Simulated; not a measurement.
# In3Sb: one candidate structure, part 2 of 3

Where does In3Sb go from the start given, anti-DyCl3 type (Cmcm, No. 63)?

DFT PBE, scalar-relativistic, plane waves, PAW. Earlier steps stand in the parts before.

### 3 A loose first relaxation

The input, input.yaml:

```yaml
crystal:
  lattice:
    - [2.0596758426, -6.377114801, 0.0]
    - [2.0596758426, 6.377114801, 0.0]
    - [0.0, 0.0, 9.1832612123]
  atoms:
    - { symbol: In, position: [0.4136, 0.5864, 0.75] }
    - { symbol: In, position: [0.5864, 0.4136, 0.25] }
    - { symbol: In, position: [0.8521, 0.1479, 0.0665] }
    - { symbol: In, position: [0.1479, 0.8521, 0.5665] }
    - { symbol: In, position: [0.1479, 0.8521, 0.9335] }
    - { symbol: In, position: [0.8521, 0.1479, 0.4335] }
    - { symbol: Sb, position: [0.7568, 0.2432, 0.75] }
    - { symbol: Sb, position: [0.2432, 0.7568, 0.25] }
basis:
  ecutwfc: 420
kpoints:
  mp_grid: { grid: [4, 4, 2] }
hamiltonian:
  xc: pbe
scf:
  occupations: { method: gaussian, width: 0.1 }
  lower_state_search: "off"
output:
  forces: true
  stress: true
  eigenvalues: true
relax:
  adjacent_minimum: "off"
  f_tol: 0.04
  max_steps: 70
  cell: { stress_tol: 0.4 }
```

Log:

```text
Warning: RAYON_NUM_THREADS=1 ignored (pool sized by the plan → 1); use --threads N
Engine: dft, aarch64-unknown-linux-gnu
Pseudopotentials: kind: paw
Pseudopotential: In, paw, valence charge 13, recommended cutoff 420 eV (normal), In.paw
Pseudopotential: Sb, paw, valence charge 15, recommended cutoff 420 eV (normal), Sb.paw
Functional definition: PBE
  parameter kappa = 0.804
  parameter beta = 0.06672455060314922
  exchange = pbe_x(kappa = kappa, mu = beta*pi^2/3)
  correlation = pbe_c(beta = beta)
Crystal: 8 atoms, lattice volume = 241.240 Å³
Basis set: ecut = 420 eV, 4701 PW (Γ), exchange–correlation on 90×90×128 points (8 copies of the dense FFT grid, shifted against one another)
Bands: 65, of which v1, the nominal top of the filled ones, is band 54 counted from 1 (53 counted from 0)
Symmetry: 8 space group operations
Space group: Cmcm (ITA 63), of the structure as read, at distance tolerance 6.2e-5 Å
k-points: 14 of 32
Non-local potential: In, projectors of the file, l = 0: 2, l = 1: 2, l = 2: 2, l = 3: 2
Non-local potential: Sb, projectors of the file, l = 0: 2, l = 1: 2, l = 2: 2, l = 3: 2
PAW form: soft (Blöchl's): semilocal exchange-correlation on the pseudo side does not see the compensation charge
PAW one-centre angular grid: In, 590 points (default); XC on 64 Gauss nodes
PAW one-centre angular grid: Sb, 590 points (default); XC on 64 Gauss nodes
Initial density: superposition of atomic densities (neutral atoms: chi_scale 0, normalization atom), corrected by the library's trained network
Initial wavefunctions: pseudopotential atomic-orbital guess
Functional: x = pbe(κ = 0.804, μ = 0.2195149727645171), c = pbe(β = 0.06672455060314922)
SCF iter   1: F=—  HF=-46554.379216 eV  |F-HF|=—  |Δ(HF+E_count)|=         —  Δρ=1.69e-3  dr2=6.99e-3  ethr=1.77e-3  ⟨swp⟩=6.9  Hψ=3480  notcnv=0  defer=1
preconditioner: auto → Kerker (q_TF=auto, 2.386 Å⁻¹)  [metal: Δε(μ)=0.033 eV  Ē_g=13.757 eV  σ=0.100 eV  W_gap=0.19  n_scr=58 (ndim 8)  ℏωp=22.4 eV  f_vac=0.002  D(μ)=4.14/eV (n_scr^D=26)]
SCF iter   2: F=—  HF=-46554.370760 eV  |F-HF|=—  |Δ(HF+E_count)|=   8.46e-3  Δρ=1.07e-3  dr2=3.32e-3  ethr=6.47e-6  ⟨swp⟩=2.0  Hψ=1801  notcnv=0  defer=1
SCF iter   3: F=—  HF=-46554.370742 eV  |F-HF|=—  |Δ(HF+E_count)|=   1.75e-5  Δρ=5.08e-4  dr2=8.27e-4  ethr=3.08e-6  ⟨swp⟩=2.9  Hψ=1638  notcnv=0  defer=1
SCF iter   4: F=—  HF=-46554.370827 eV  |F-HF|=—  |Δ(HF+E_count)|=   8.47e-5  Δρ=2.06e-4  dr2=9.86e-5  ethr=7.66e-7  ⟨swp⟩=2.0  Hψ=1031  notcnv=0  defer=1
SCF iter   5: F=—  HF=-46554.370892 eV  |F-HF|=—  |Δ(HF+E_count)|=   6.50e-5  Δρ=7.75e-5  dr2=1.98e-5  ethr=9.13e-8  ⟨swp⟩=2.0  Hψ=1597  notcnv=0  defer=1
SCF iter   6: F=—  HF=-46554.370888 eV  |F-HF|=—  |Δ(HF+E_count)|=   3.72e-6  Δρ=1.81e-5  dr2=2.03e-6  ethr=1.84e-8  ⟨swp⟩=2.0  Hψ=1474  notcnv=0  defer=1
SCF iter   7: F=—  HF=-46554.370888 eV  |F-HF|=—  |Δ(HF+E_count)|=   2.72e-7  Δρ=5.59e-6  dr2=1.88e-7  ethr=1.88e-9  ⟨swp⟩=3.0  Hψ=1630  notcnv=0  defer=1
SCF iter   8: F=-46554.370888 eV  HF=-46554.370888 eV  |F-HF|=8.21e-9  |Δ(HF+E_count)|=   2.03e-9  Δρ=1.87e-6  dr2=1.89e-8  ethr=9.26e-11  ⟨swp⟩=9.1  Hψ=3847  notcnv=0
SCF 1 converged in 8 iterations: F = -46554.370888 eV  dr2 = 1.89e-8
relax step   1: F+E_penalty+E_count = -46554.37088808 eV  Δ(F+E_penalty+E_count) = +0.000e0 eV  max|allowed force component| = 1.534e0 eV/Å  Δτ_max = 0.0000 Å  P = +4.776 GPa  Ω = 241.240 Å³  (8 SCF iters, dr2 threshold 1.00e-7 eV, accepted)
Crystal: 8 atoms, lattice volume = 250.139 Å³
Basis set: ecut = 420 eV, 4861 PW (Γ), exchange–correlation on 90×90×128 points (8 copies of the dense FFT grid, shifted against one another)
Initial density: handed on by an earlier stage of this run
Initial wavefunctions: those handed on with the density
iter 1 solved again at ethr=5.01e-5 eV; its pass at ethr=3.10e-3 eV (dr2=5.41e-2 eV) is discarded
SCF iter   1: F=—  HF=-46555.435583 eV  |F-HF|=—  |Δ(HF+E_count)|=         —  Δρ=4.88e-3  dr2=5.50e-2  ethr=5.01e-5  ⟨swp⟩=2.4  Hψ=4991  notcnv=0
preconditioner: auto → Kerker (q_TF=auto, 2.372 Å⁻¹)  [metal: Δε(μ)=0.035 eV  Ē_g=13.589 eV  σ=0.100 eV  W_gap=0.19  n_scr=58 (ndim 8)  ℏωp=22.0 eV  f_vac=0.000  D(μ)=5.29/eV (n_scr^D=26)]
SCF iter   2: F=—  HF=-46555.427865 eV  |F-HF|=—  |Δ(HF+E_count)|=   7.72e-3  Δρ=2.53e-3  dr2=1.98e-2  ethr=5.01e-5  ⟨swp⟩=2.0  Hψ=1501  notcnv=0
SCF iter   3: F=—  HF=-46555.426165 eV  |F-HF|=—  |Δ(HF+E_count)|=   1.70e-3  Δρ=5.90e-4  dr2=2.47e-3  ethr=1.84e-5  ⟨swp⟩=2.6  Hψ=1481  notcnv=0
SCF iter   4: F=—  HF=-46555.425960 eV  |F-HF|=—  |Δ(HF+E_count)|=   2.04e-4  Δρ=1.75e-4  dr2=1.98e-4  ethr=2.29e-6  ⟨swp⟩=2.0  Hψ=1036  notcnv=0
SCF iter   5: F=—  HF=-46555.426048 eV  |F-HF|=—  |Δ(HF+E_count)|=   8.73e-5  Δρ=5.91e-5  dr2=1.91e-5  ethr=1.84e-7  ⟨swp⟩=2.0  Hψ=1091  notcnv=0
SCF iter   6: F=—  HF=-46555.426048 eV  |F-HF|=—  |Δ(HF+E_count)|=   6.42e-7  Δρ=1.95e-5  dr2=1.26e-6  ethr=1.77e-8  ⟨swp⟩=2.3  Hψ=1420  notcnv=0
SCF iter   7: F=-46555.426048 eV  HF=-46555.426048 eV  |F-HF|=2.57e-8  |Δ(HF+E_count)|=   5.44e-9  Δρ=6.63e-6  dr2=1.78e-7  ethr=7.41e-10  ⟨swp⟩=7.9  Hψ=4067  notcnv=0
SCF 2 converged in 7 iterations: F = -46555.426048 eV  dr2 = 1.78e-7
relax step   2: F+E_penalty+E_count = -46555.42604834 eV  Δ(F+E_penalty+E_count) = -1.055e0 eV  max|allowed force component| = 5.650e-1 eV/Å  Δτ_max = 0.1917 Å  P = +0.388 GPa  Ω = 250.139 Å³  energy of the carried Pulay correction = -2.058e-3 eV  (7 SCF iters, dr2 threshold 8.00e-7 eV, accepted)
Crystal: 8 atoms, lattice volume = 239.137 Å³
Basis set: ecut = 420 eV, 4655 PW (Γ), exchange–correlation on 90×90×128 points (8 copies of the dense FFT grid, shifted against one another)
iter 1 solved again at ethr=1.21e-4 eV; its pass at ethr=3.10e-3 eV (dr2=1.30e-1 eV) is discarded
SCF iter   1: F=—  HF=-46555.811282 eV  |F-HF|=—  |Δ(HF+E_count)|=         —  Δρ=5.79e-3  dr2=1.35e-1  ethr=1.21e-4  ⟨swp⟩=1.3  Hψ=4562  notcnv=0
preconditioner: auto → Kerker (q_TF=auto, 2.390 Å⁻¹)  [metal: Δε(μ)=0.015 eV  Ē_g=13.662 eV  σ=0.100 eV  W_gap=0.08  n_scr=58 (ndim 8)  ℏωp=22.5 eV  f_vac=0.000  D(μ)=3.59/eV (n_scr^D=14)]
SCF iter   2: F=—  HF=-46555.793748 eV  |F-HF|=—  |Δ(HF+E_count)|=   1.75e-2  Δρ=3.15e-3  dr2=5.10e-2  ethr=1.21e-4  ⟨swp⟩=1.0  Hψ=910  notcnv=0
preconditioner: auto → Resta (q_TF=auto, 2.390 Å⁻¹)  ε∞=3.7  [insulator: Δε(μ)=0.182 eV  Ē_g=13.660 eV  σ=0.100 eV  W_gap=0.55  n_scr=58 (ndim 8)  ℏωp=22.5 eV  f_vac=0.000  D(μ)=3.59/eV (n_scr^D=14)  ε∞_Penn≈3.7]
SCF iter   3: F=—  HF=-46555.785917 eV  |F-HF|=—  |Δ(HF+E_count)|=   7.83e-3  Δρ=4.73e-4  dr2=8.05e-4  ethr=4.72e-5  ⟨swp⟩=2.0  Hψ=1031  notcnv=0
SCF iter   4: F=—  HF=-46555.786123 eV  |F-HF|=—  |Δ(HF+E_count)|=   2.06e-4  Δρ=1.85e-4  dr2=1.13e-4  ethr=7.46e-7  ⟨swp⟩=2.9  Hψ=1563  notcnv=0
SCF iter   5: F=—  HF=-46555.786247 eV  |F-HF|=—  |Δ(HF+E_count)|=   1.24e-4  Δρ=4.68e-5  dr2=6.75e-6  ethr=1.04e-7  ⟨swp⟩=2.5  Hψ=1567  notcnv=0
SCF iter   6: F=-46555.786247 eV  HF=-46555.786246 eV  |F-HF|=1.28e-7  |Δ(HF+E_count)|=   5.98e-7  Δρ=1.23e-5  dr2=4.82e-7  ethr=7.41e-10  ⟨swp⟩=8.7  Hψ=4331  notcnv=0
SCF 3 converged in 6 iterations: F = -46555.786247 eV  dr2 = 4.82e-7
relax step   3: F+E_penalty+E_count = -46555.78624651 eV  Δ(F+E_penalty+E_count) = -3.602e-1 eV  max|allowed force component| = 1.688e-1 eV/Å  Δτ_max = 0.1950 Å  P = -0.095 GPa  Ω = 239.137 Å³  energy of the carried Pulay correction = +5.050e-4 eV  (6 SCF iters, dr2 threshold 8.00e-7 eV, accepted)
[... from here on, the SCF cycles and remarks between the steps are left out ...]
relax step   4: F+E_penalty+E_count = -46555.84062535 eV  Δ(F+E_penalty+E_count) = -5.438e-2 eV  max|allowed force component| = 4.210e-1 eV/Å  Δτ_max = 0.1419 Å  P = +0.224 GPa  Ω = 232.446 Å³  energy of the carried Pulay correction = +2.162e-3 eV  (6 SCF iters, dr2 threshold 8.00e-7 eV, accepted)
relax step   5: F+E_penalty+E_count = -46555.90821998 eV  Δ(F+E_penalty+E_count) = -6.759e-2 eV  max|allowed force component| = 1.167e-1 eV/Å  Δτ_max = 0.0781 Å  P = -0.057 GPa  Ω = 236.547 Å³  energy of the carried Pulay correction = +1.137e-3 eV  (6 SCF iters, dr2 threshold 8.00e-7 eV, accepted)
relax step   6: F+E_penalty+E_count = -46555.94042044 eV  Δ(F+E_penalty+E_count) = -3.220e-2 eV  max|allowed force component| = 1.031e-1 eV/Å  Δτ_max = 0.1720 Å  P = +0.082 GPa  Ω = 234.618 Å³  energy of the carried Pulay correction = +1.616e-3 eV  (6 SCF iters, dr2 threshold 8.00e-7 eV, accepted)
relax step   7: F+E_penalty+E_count = -46555.95345852 eV  Δ(F+E_penalty+E_count) = -1.304e-2 eV  max|allowed force component| = 1.497e-1 eV/Å  Δτ_max = 0.1013 Å  P = -0.588 GPa  Ω = 237.213 Å³  energy of the carried Pulay correction = +9.736e-4 eV  (6 SCF iters, dr2 threshold 8.00e-7 eV, accepted)
relax step   8: F+E_penalty+E_count = -46556.01340517 eV  Δ(F+E_penalty+E_count) = -5.995e-2 eV  max|allowed force component| = 2.457e-1 eV/Å  Δτ_max = 0.1950 Å  P = +0.264 GPa  Ω = 232.355 Å³  energy of the carried Pulay correction = +2.185e-3 eV  (6 SCF iters, dr2 threshold 8.00e-7 eV, accepted)
relax step   9: F+E_penalty+E_count = -46556.13428289 eV  Δ(F+E_penalty+E_count) = -1.209e-1 eV  max|allowed force component| = 2.415e-1 eV/Å  Δτ_max = 0.1963 Å  P = +0.485 GPa  Ω = 232.340 Å³  energy of the carried Pulay correction = +2.189e-3 eV  (7 SCF iters, dr2 threshold 8.00e-7 eV, accepted)
relax step  10: F+E_penalty+E_count = -46556.16440238 eV  Δ(F+E_penalty+E_count) = -3.012e-2 eV  max|allowed force component| = 2.660e-1 eV/Å  Δτ_max = 0.1929 Å  P = -0.279 GPa  Ω = 237.760 Å³  energy of the carried Pulay correction = +8.398e-4 eV  (7 SCF iters, dr2 threshold 8.00e-7 eV, accepted)
relax step  11: F+E_penalty+E_count = -46556.20582525 eV  Δ(F+E_penalty+E_count) = -4.142e-2 eV  max|allowed force component| = 1.353e-1 eV/Å  Δτ_max = 0.0616 Å  P = +0.056 GPa  Ω = 234.710 Å³  energy of the carried Pulay correction = +1.593e-3 eV  (6 SCF iters, dr2 threshold 8.00e-7 eV, accepted)
relax step  12: F+E_penalty+E_count = -46556.20710873 eV  Δ(F+E_penalty+E_count) = -1.283e-3 eV  max|allowed force component| = 1.781e-1 eV/Å  Δτ_max = 0.0691 Å  P = -0.196 GPa  Ω = 235.970 Å³  energy of the carried Pulay correction = +1.280e-3 eV  (6 SCF iters, dr2 threshold 8.00e-7 eV, accepted)
relax step  13: F+E_penalty+E_count = -46556.19721876 eV  Δ(F+E_penalty+E_count) = +9.890e-3 eV  max|allowed force component| = 3.006e-2 eV/Å  Δτ_max = 0.0890 Å  P = +0.004 GPa  Ω = 237.055 Å³  energy of the carried Pulay correction = +1.012e-3 eV  (7 SCF iters, dr2 threshold 8.00e-7 eV, rejected (line search))
relax step  14: F+E_penalty+E_count = -46556.22794788 eV  Δ(F+E_penalty+E_count) = -2.084e-2 eV  max|allowed force component| = 4.470e-2 eV/Å  Δτ_max = 0.0678 Å  P = +0.118 GPa  Ω = 235.037 Å³  energy of the carried Pulay correction = +1.511e-3 eV  (8 SCF iters, accepted)
relax step  15: F+E_penalty+E_count = -46556.22901963 eV  Δ(F+E_penalty+E_count) = -1.072e-3 eV  max|allowed force component| = 1.045e-1 eV/Å  Δτ_max = 0.0836 Å  P = +0.131 GPa  Ω = 236.072 Å³  energy of the carried Pulay correction = +1.255e-3 eV  (6 SCF iters, dr2 threshold 1.25e-7 eV, accepted)
relax step  16: F+E_penalty+E_count = -46556.23356177 eV  Δ(F+E_penalty+E_count) = -4.542e-3 eV  max|allowed force component| = 7.033e-3 eV/Å  Δτ_max = 0.0395 Å  P = +0.001 GPa  Ω = 236.462 Å³  energy of the carried Pulay correction = +1.158e-3 eV  (5 SCF iters, dr2 threshold 6.82e-7 eV, accepted)
Basis set: ecut = 420 eV, 4643 PW (Γ), exchange–correlation on 96×96×108 points (8 copies of the dense FFT grid, shifted against one another)
Initial wavefunctions: pseudopotential atomic-orbital guess (no wavefunctions were taken with the density)
iter 1 solved again at ethr=5.01e-7 eV; its pass at ethr=3.10e-3 eV (dr2=5.41e-4 eV) is discarded
SCF iter   1: F=—  HF=-46556.233780 eV  |F-HF|=—  |Δ(HF+E_count)|=         —  Δρ=1.24e-4  dr2=5.06e-6  ethr=5.01e-7  ⟨swp⟩=3.0  Hψ=5931  notcnv=0
preconditioner: auto → Resta (q_TF=auto, 2.394 Å⁻¹)  ε∞=3.7  [insulator: Δε(μ)=0.138 eV  Ē_g=13.819 eV  σ=0.100 eV  W_gap=0.54  n_scr=54 (ndim 8)  ℏωp=22.7 eV  f_vac=0.000  D(μ)=1.71/eV (n_scr^D=4)  ε∞_Penn≈3.7]
SCF iter   2: F=—  HF=-46556.233833 eV  |F-HF|=—  |Δ(HF+E_count)|=   5.24e-5  Δρ=6.54e-5  dr2=1.40e-6  ethr=4.68e-9  ⟨swp⟩=2.7  Hψ=1643  notcnv=0
SCF iter   3: F=—  HF=-46556.233840 eV  |F-HF|=—  |Δ(HF+E_count)|=   7.09e-6  Δρ=3.08e-6  dr2=1.58e-8  ethr=1.30e-9  ⟨swp⟩=2.0  Hψ=1450  notcnv=0
SCF iter   4: F=-46556.233840 eV  HF=-46556.233840 eV  |F-HF|=1.52e-9  |Δ(HF+E_count)|=   3.45e-9  Δρ=1.02e-6  dr2=1.69e-9  ethr=4.74e-12  ⟨swp⟩=8.3  Hψ=3870  notcnv=0
SCF 17 converged in 4 iterations: F = -46556.233840 eV  dr2 = 1.69e-9
relax step  17: F+E_penalty+E_count = -46556.23383964 eV  Δ(F+E_penalty+E_count) = -2.779e-4 eV  max|allowed force component| = 7.113e-3 eV/Å  Δτ_max = 0.0000 Å  P = -0.009 GPa  Ω = 236.462 Å³  stress off target by 6.20e-2 GPa  SCF on the basis re-selected at this cell (its energy is not comparable with the rows above)  (4 SCF iters)
basis re-selected at this cell: Δ(F+E_penalty+E_count) = -2.779e-4 eV, ΔP = -0.010 GPa vs the last step (what re-selecting the basis moved, of the pressure what is left beyond the Pulay correction that the steps carried, after the strain that the cell walked since its last selection, with what the two solves' SCF thresholds leave and, on support functions, any second-order correction that the steps lacked; it is no measure of the basis error at this ecutwfc). The dense FFT grid was sized anew with the basis: this SCF ran on 48×48×54 points, the steps before it on 45×45×64, so part of this shift can come from that change (see relax.cell in the input reference). This SCF's stress stands 6.20e-2 GPa from its target on what of the cell is left free (relax.cell.stress_tol is 4.00e-1 GPa) and its largest allowed force component is 7.11e-3 eV/Å (relax.f_tol is 4.00e-2 eV/Å): within both
SCF converged after 4 iterations
Free energy (F): -46556.233840 eV
Harris-Foulkes:  -46556.233840 eV  (|F-HF|=1.52e-9)
Internal energy: -46556.225304 eV  (E = F + TS)
E sigma→0 (E₀):  -46556.229572 eV
Entropy (-TS):   -0.008536 eV (-1.067 meV/atom)
Fermi energy:    8.855471 eV
--- Per-component energies (eV) ---
  E_band       = -596.792093
  E_kinetic    = 1858.455680
  E_local      = -10241.046161  (includes V_loc(G=0)·N_el)
  E_nonlocal   = 2921.215848
  E_hartree    = 4218.964073
  E_xc         = -1570.598965
  E_vxc        = -789.336145  (∫ρ·V_xc dr)
  E_paw        = -34064.311032  (= ΣΔE_a)
  E_vpaw       = -2784.010732  (= ΣTr[D̂ρ^β])
  E_aug_tail   = 0.000151  (compensation charges beyond the density's cutoff)
  E_ewald      = -9678.904898
  E_smearing   = -0.008536  (= −TS)
  E_closure    = 0.000000  (closes the sum)
  Σ components = -46556.233840   (vs F -46556.233840, Δ=0.00e0)
--- Forces (eV/Å), atoms counted from 1 ---
  atom   1  In     0.00000000     0.00412974     0.00000000
  atom   2  In     0.00000000    -0.00412974    -0.00000000
  atom   3  In    -0.00000000     0.00505852    -0.00241253
  atom   4  In     0.00000000    -0.00505852    -0.00241253
  atom   5  In     0.00000000    -0.00505852     0.00241253
  atom   6  In    -0.00000000     0.00505852     0.00241253
  atom   7  Sb     0.00000000     0.00711335    -0.00000000
  atom   8  Sb     0.00000000    -0.00711335     0.00000000
  max |Σ_I F_I| component: 1.39e-17 eV/Å
--- Stress (GPa, compression-positive) ---
       -0.007467      -0.000000      -0.000000
       -0.000000       0.042039       0.000000
       -0.000000       0.000000      -0.062002
  P = ⅓ Tr σ = -0.0091 GPa (-0.091 kbar)
--- Band table (eV; the first three rows and the last of 14) ---
  k-point 0: bands = ["-19.8672", "-19.8671", "-19.8617", "-19.8614", "-19.8610", "-19.8605", "-19.8360", "-19.8359", "-19.8278", "-19.8276", "-5.7932", "-5.7835", "-5.7233", "-5.7190", "-5.7056", "-5.6856", "-5.6712", "-5.6577", "-5.6559", "-5.6524", "-5.6234", "-5.5901", "-5.5631", "-5.5548", "-5.5531", "-5.5513", "-5.5475", "-5.5413", "-5.5111", "-5.4831", "-5.4812", "-5.4744", "-5.4688", "-5.4361", "-5.4144", "-5.4136", "-5.4093", "-5.3813", "-5.3135", "-5.3120", "-1.4928", "-0.3980", "2.2773", "2.7470", "2.9659", "5.0265", "5.1437", "5.2607", "6.8492", "7.5375", "7.7457", "7.8918", "8.1513", "9.0829", "10.1861", "10.6797", "11.0594", "11.3244", "11.4219", "11.5385", "11.6003", "12.1196", "12.2225", "12.7569", "13.1787"]
  k-point 1: bands = ["-19.8672", "-19.8672", "-19.8616", "-19.8616", "-19.8608", "-19.8608", "-19.8359", "-19.8359", "-19.8277", "-19.8277", "-5.7965", "-5.7965", "-5.6925", "-5.6925", "-5.6873", "-5.6873", "-5.6841", "-5.6841", "-5.6558", "-5.6558", "-5.5994", "-5.5994", "-5.5636", "-5.5636", "-5.5553", "-5.5553", "-5.5503", "-5.5503", "-5.5166", "-5.5166", "-5.4732", "-5.4732", "-5.4385", "-5.4385", "-5.4027", "-5.4027", "-5.3986", "-5.3986", "-5.3214", "-5.3214", "-1.0519", "-1.0519", "2.4999", "2.4999", "4.3859", "4.3859", "4.7746", "4.7746", "7.5831", "7.5831", "7.8844", "7.8844", "8.6154", "8.6154", "9.5823", "9.5823", "10.2281", "10.2281", "11.5936", "11.5936", "13.1235", "13.1235", "13.5237", "13.5237", "13.8470"]
  k-point 2: bands = ["-19.8670", "-19.8669", "-19.8617", "-19.8616", "-19.8611", "-19.8609", "-19.8347", "-19.8346", "-19.8281", "-19.8280", "-5.7649", "-5.7537", "-5.7313", "-5.6921", "-5.6870", "-5.6795", "-5.6762", "-5.6555", "-5.6290", "-5.6274", "-5.6036", "-5.6027", "-5.5822", "-5.5673", "-5.5640", "-5.5511", "-5.5491", "-5.5293", "-5.5135", "-5.4860", "-5.4691", "-5.4619", "-5.4442", "-5.4422", "-5.4355", "-5.4261", "-5.4244", "-5.4046", "-5.3729", "-5.3559", "-1.0793", "-0.1720", "2.6712", "2.8271", "3.5024", "4.4230", "4.8831", "5.2506", "5.8745", "6.6606", "7.1849", "7.5231", "7.5997", "8.5349", "8.6089", "9.9370", "10.3657", "10.9111", "11.9849", "12.0027", "12.4815", "13.0962", "13.6629", "14.0099", "14.3782"]
  k-point 13: bands = ["-19.8671", "-19.8671", "-19.8616", "-19.8616", "-19.8608", "-19.8608", "-19.8359", "-19.8359", "-19.8277", "-19.8277", "-5.8016", "-5.8016", "-5.7009", "-5.7009", "-5.6814", "-5.6814", "-5.6779", "-5.6779", "-5.6489", "-5.6489", "-5.5983", "-5.5983", "-5.5775", "-5.5775", "-5.5615", "-5.5615", "-5.5344", "-5.5344", "-5.5112", "-5.5112", "-5.4791", "-5.4791", "-5.4350", "-5.4350", "-5.4050", "-5.4050", "-5.3967", "-5.3967", "-5.3238", "-5.3238", "-0.8462", "-0.8462", "1.4575", "1.4575", "4.7910", "4.7910", "5.8181", "5.8181", "7.5833", "7.5833", "7.8806", "7.8806", "8.7865", "8.7865", "10.1774", "10.1774", "10.3848", "10.3848", "10.9921", "10.9921", "12.1384", "12.1384", "13.4420", "13.4420", "13.5229"]
--- Relaxed structure (16 steps of the walk, 15 accepted, 1 SCFs on fresh bases) ---
  F+E_penalty+E_count = -46556.23383964 eV   max|allowed force component| = 7.113e-3 eV/Å   (the final SCF, on the basis selected at the relaxed cell)
  cell:  # Å, volume = 236.4624 Å³
    - [2.237749749933337, -6.598233891788221, 1.489053252553572e-33]
    - [2.237749749933337, 6.598233891788221, -4.854318726494988e-34]
    - [2.2373708277982596e-33, -1.4216627134968108e-33, 8.007424519933988]
  atoms:
    - { symbol: In, position: [0.44869939951175253, 0.5513006004882475, 0.75] }
    - { symbol: In, position: [0.5513006004882475, 0.44869939951175253, 0.24999999999999997] }
    - { symbol: In, position: [0.872566036445749, 0.12743396355425102, -0.006624318919063461] }
    - { symbol: In, position: [0.12743396355425102, 0.872566036445749, 0.49337568108093627] }
    - { symbol: In, position: [0.12743396355425102, 0.872566036445749, 1.0066243189190633] }
    - { symbol: In, position: [0.872566036445749, 0.12743396355425102, 0.5066243189190635] }
    - { symbol: Sb, position: [0.6788141484882625, 0.3211858515117375, 0.75] }
    - { symbol: Sb, position: [0.3211858515117375, 0.6788141484882625, 0.24999999999999997] }
```

It took 3.5 min on 1 thread of an Arm CPU, shared host; peak memory 0.58 GiB.

Step by step:

```
step  energy from step 1 (eV/cell)  largest force component (eV/Å)  pressure (GPa)  volume (Å³)
   1                        0.0000                          1.5340            4.78       241.24
   2                       -1.0552                          0.5650            0.39       250.14
   3                       -1.4154                          0.1688           -0.09       239.14
   4                       -1.4697                          0.4210            0.22       232.45
   5                       -1.5373                          0.1167           -0.06       236.55
   6                       -1.5695                          0.1031            0.08       234.62
   7                       -1.5826                          0.1497           -0.59       237.21
   8                       -1.6425                          0.2457            0.26       232.35
   9                       -1.7634                          0.2415            0.49       232.34
  10                       -1.7935                          0.2660           -0.28       237.76
  11                       -1.8349                          0.1353            0.06       234.71
  12                       -1.8362                          0.1781           -0.20       235.97
  13                       -1.8263                          0.0301            0.00       237.05
  14                       -1.8571                          0.0447            0.12       235.04
  15                       -1.8581                          0.1045            0.13       236.07
  16                       -1.8627                          0.0070            0.00       236.46
  17                       -1.8630                          0.0071           -0.01       236.46
```

Step 1 is the start. Step 17 repeats the geometry before it on a plane-wave basis chosen anew for that cell, so its energy need not be comparable with the rows above. The walk judges its steps with a correction for the finite basis (Pulay term) that this column leaves out, so accepted steps can climb here and lower ones be refused.

Lengths and angles in the start's conventional setting:

|  | before | after | change |
| --- | --- | --- | --- |
| a (Å) | 4.119 | 4.475 | +8.6 % |
| b (Å) | 12.754 | 13.196 | +3.5 % |
| c (Å) | 9.183 | 8.007 | -12.8 % |
| volume (Å³/atom) | 30.16 | 29.56 | -2.0 % |
| shortest distance (Å) | 2.871 | 3.037 | +5.8 % |
| space group (0.01 Å) | Cmcm | Cmcm | same |

Forces and stress were held to the start's 8 operations: a distortion of lower symmetry was not tested.

(Continued in part 3 of 3.)
